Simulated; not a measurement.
Debugging a ladder of methods at one geometry of F3H3InN, SMILES [NH3+][In-]([F])([F])[F] (the DFT code, driven from Python).

The script, `methods.py`:
```python
from pathlib import Path

import dft as az
import numpy as np

GEOMETRY = '''
N    -0.73120   -0.40510    0.80040
In    0.61260    0.27710   -0.64450
F     2.15340   -0.90270   -0.61610
F    -0.13060    0.23090   -2.43350
F     1.17430    2.11520   -0.25520
H    -0.35290   -0.31630    1.74000
H    -1.59080    0.26510    0.77830
H    -1.04280   -1.32130    0.57470
'''


def main() -> None:
    geometry = az.Crystal.molecule()
    for line in GEOMETRY.strip().splitlines():
        symbol, *xyz = line.split()
        geometry = geometry.atom(symbol, [float(v) for v in xyz])

    base = geometry.calculation().basis('def2-SVP')

    print('functional    E (Ha)        dipole (D)   HOMO (eV)  LUMO (eV)')
    for name in ['cam_b3lyp', 'blyp', 'r2scan0', 'pbe', 'r2scan']:
        report = base.functional(name).forces().orbitals().run(threads=1, runs_dir='runs').report
        lines = Path(report['orbitals_path']).read_text().splitlines()
        field_of = lambda key: [line.split('=')[1].strip() for line in lines if line.startswith(key)]
        orbitals = [(27.211386 * float(e), s, float(n)) for e, s, n in zip(field_of('Ene='), field_of('Spin='), field_of('Occup='))]
        homo = max(e for e, _, n in orbitals if n > 0.5)
        lumo = min(e for e, _, n in orbitals if n < 0.5)
        dipole = 4.803205 * np.linalg.norm(report['charge_distribution']['dipole_moment_e_ang'])
        print(f'{name:10s} {report["free_energy_ev"] / 27.211386246:14.6f} {dipole:9.3f} {homo:11.3f} {lumo:10.3f}')


if __name__ == '__main__':
    main()
```

```console
$ python methods.py
Traceback (most recent call last):
  File "methods.py", line 39, in <module>
    main()
    ~~~~^^
  File "methods.py", line 24, in main
    base = geometry.calculation().basis('def2-SVP')
  ...
dft.errors.InputError: .basis: cutoff (an energy: a number in eV, or e.g. 30 * az.Ry) is a number, got 'def2-SVP'
$ echo $?
1
```
(Library frames cut from the traceback.)

Why does it end like this?

The fault: the basis name must go under gaussian=. Mended:

```diff
--- before
+++ after
@@ -23,3 +23,3 @@
 
-    base = geometry.calculation().basis('def2-SVP')
+    base = geometry.calculation().basis(gaussian='def2-SVP')
```

The mended script runs so:

```console
$ python methods.py
functional    E (Ha)        dipole (D)   HOMO (eV)  LUMO (eV)
cam_b3lyp     -545.906148     9.937     -10.611     -0.732
blyp          -545.923084     9.456      -6.922     -2.471
r2scan0       -545.854846    10.088      -9.535     -1.329
pbe           -545.667621     9.502      -7.044     -2.467
r2scan        -545.936994     9.795      -7.595     -2.042
```

Total energies depend on the basis set; only differences at equal settings carry meaning. The geometry is a force-field or estimated start, not a minimum of this method, and the basis set is short of its limit. A lower total doesn't mark the better method: functionals have no common bound, and MP2 and coupled cluster aren't variational. def2 sets replace the cores of elements past krypton by effective core potentials. Levels such as HOMO and LUMO are orbital energies: with these approximate functionals they aren't the ionisation energy and electron affinity, and their gap isn't the fundamental gap. Timing: 25 s on 1 thread of Arm Neoverse V1 (shared host), peak memory 0.29 GiB.
